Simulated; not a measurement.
# BaVO3: the cost of one run

Program: an electronic-structure code. Level of theory: DFT PBE, scalar-relativistic, plane waves, PAW. These are calculated values, not measurements.

## 1. The structure to begin with

The structure is cubic, space group Pm-3m (No. 221). The conventional cell has a = 3.982 Å, b = 3.982 Å, c = 3.982 Å, α = 90.00°, β = 90.00°, γ = 90.00°. Ba (site symmetry m-3m) has 12 O at 2.82 Å as nearest neighbours. V (site symmetry m-3m) has 6 O at 1.99 Å as nearest neighbours. O (site symmetry 4/mmm) has 2 V at 1.99 Å and 4 Ba at 2.82 Å as nearest neighbours.

Structure file:

```cif
data_structure
_symmetry_space_group_name_H-M 'P 1'
_symmetry_Int_Tables_number 1
_cell_length_a 3.9825
_cell_length_b 3.9825
_cell_length_c 3.9825
_cell_angle_alpha 90.000
_cell_angle_beta 90.000
_cell_angle_gamma 90.000
_cell_volume 63.16
loop_
_atom_site_label
_atom_site_type_symbol
_atom_site_fract_x
_atom_site_fract_y
_atom_site_fract_z
_atom_site_occupancy
Ba1 Ba 0.00000 0.00000 0.00000 1
V1 V 0.50000 0.50000 0.50000 1
O1 O 0.50000 0.00000 0.50000 1
O2 O 0.00000 0.50000 0.50000 1
O3 O 0.50000 0.50000 0.00000 1
```

This is candidate A: structure listed in a database for this formula (Pm-3m, No. 221).

(A quick probe on a coarse mesh, which set the mesh and smearing, is not shown.)

## 3. Full relaxation (candidate A)

File input.yaml:

```yaml
crystal:
  lattice:
    - [3.982485, 0.0, 0.0]
    - [0.0, 3.982485, 0.0]
    - [0.0, 0.0, 3.982485]
  atoms:
    - { symbol: Ba, position: [0.0, 0.0, 0.0] }
    - { symbol: V, position: [0.5, 0.5, 0.5], spin: 0.55 }
    - { symbol: O, position: [0.5, 0.0, 0.5] }
    - { symbol: O, position: [0.0, 0.5, 0.5] }
    - { symbol: O, position: [0.5, 0.5, 0.0] }
basis:
  ecutwfc: 420
kpoints:
  mp_grid: { grid: [10, 10, 10] }
hamiltonian:
  xc: pbe
scf:
  occupations: { method: gaussian, width: 0.1 }
output:
  forces: true
  stress: true
  eigenvalues: true
  populations: true
magnetization:
  spin_polarized: true
relax:
  adjacent_minimum: "off"
  f_tol: 0.01
  max_steps: 80
  cell: { stress_tol: 0.05 }
```

Started as:

```sh
$ dft run input.yaml --threads 1 --pin off --max-ram 2560MiB --backend cpu --events-out ev --progress --plain --runs-dir out
```

**Question.** How long does this run take on 1 thread of Arm Neoverse V1, shared host, and how much memory does it need?

About 94 s, with a peak of 0.46 GiB.
